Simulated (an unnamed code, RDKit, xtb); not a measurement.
# C4H11BClP: ranking a sample of isomers

Which of a sample of isomers of C4H11BClP is the most stable in the gas at 298.15 K, and what are its properties? The sample is small against all isomers, and the most stable one of this formula need not be in it.

The funnel: GFN2-xTB relaxations, single points with a density functional, relaxations at PBE-D3(BJ)/def2-SVP, harmonic vibrations (at GFN2-xTB), and a last energy at a higher level. All values are calculated.

### 1 Possible bonding patterns

Isomers were taken from a list of plausible structures; this is a sample, not all of them. That gives 9 candidates.

```csv
label,SMILES,spin
c061,C=C(CC)[B@@H-]([P@H3+])Cl,singlet
c214,C[C@@H]1CC[B@-]1([P@H3+])Cl,singlet
c241,[P@@H3+][B@H-](CCl)C1CC1,singlet
c396,C=C(C)[B@@H-]([P@H3+])CCl,singlet
c535,[P@H3+][BH2-]C1(Cl)CCC1,singlet
c645,[P@@H3+][B@@H-](CCl)C1CC1,singlet
c695,CC(C)(C)B(P)Cl,singlet
c889,C=CCC[B@@H-]([P@H3+])Cl,singlet
c985,C=C[B@-]([P@H3+])(Cl)CC,singlet
```

Candidates are built by distance geometry, with a force field where one applies, in up to four conformers (letters a to d).

**Question.** With final energies at CCSD(T)/def2-SVP + MP2/def2-TZVPP - MP2/def2-SVP, which structure will this search put lowest in free energy, and by what margin?

| quantity | value |
| --- | --- |
| lowest structure found | CC(C)(C)B(P)Cl, singlet |
| next finalist | C=C[B@-]([P@H3+])(Cl)CC, singlet, 16.5 kcal/mol higher in G |
| share at equilibrium, among the finalists | 100.0 % |

The search ends on `CC(C)(C)B(P)Cl`. Among the finalists first place is clear (16.5 kcal/mol); structures outside the list aren't covered. GFN2-xTB, HF/STO-3G, r2SCAN-D4/def2-SVP, PBE-D3(BJ)/def2-SVP, HF/def2-SVP and MP2/def2-SVP already put its bonding pattern lowest among the structures in one piece. 6 minima inside the window were never screened. The search is not exhaustive (a finite list of starts, one conformer a finalist), so a lower isomer can't be ruled out. Only 9 drawn patterns were tried, so whole families of isomers are missing, and the result ranks this sample alone. The lowest isomer need not be the one that is made and kept in a bottle, which depends on barriers.
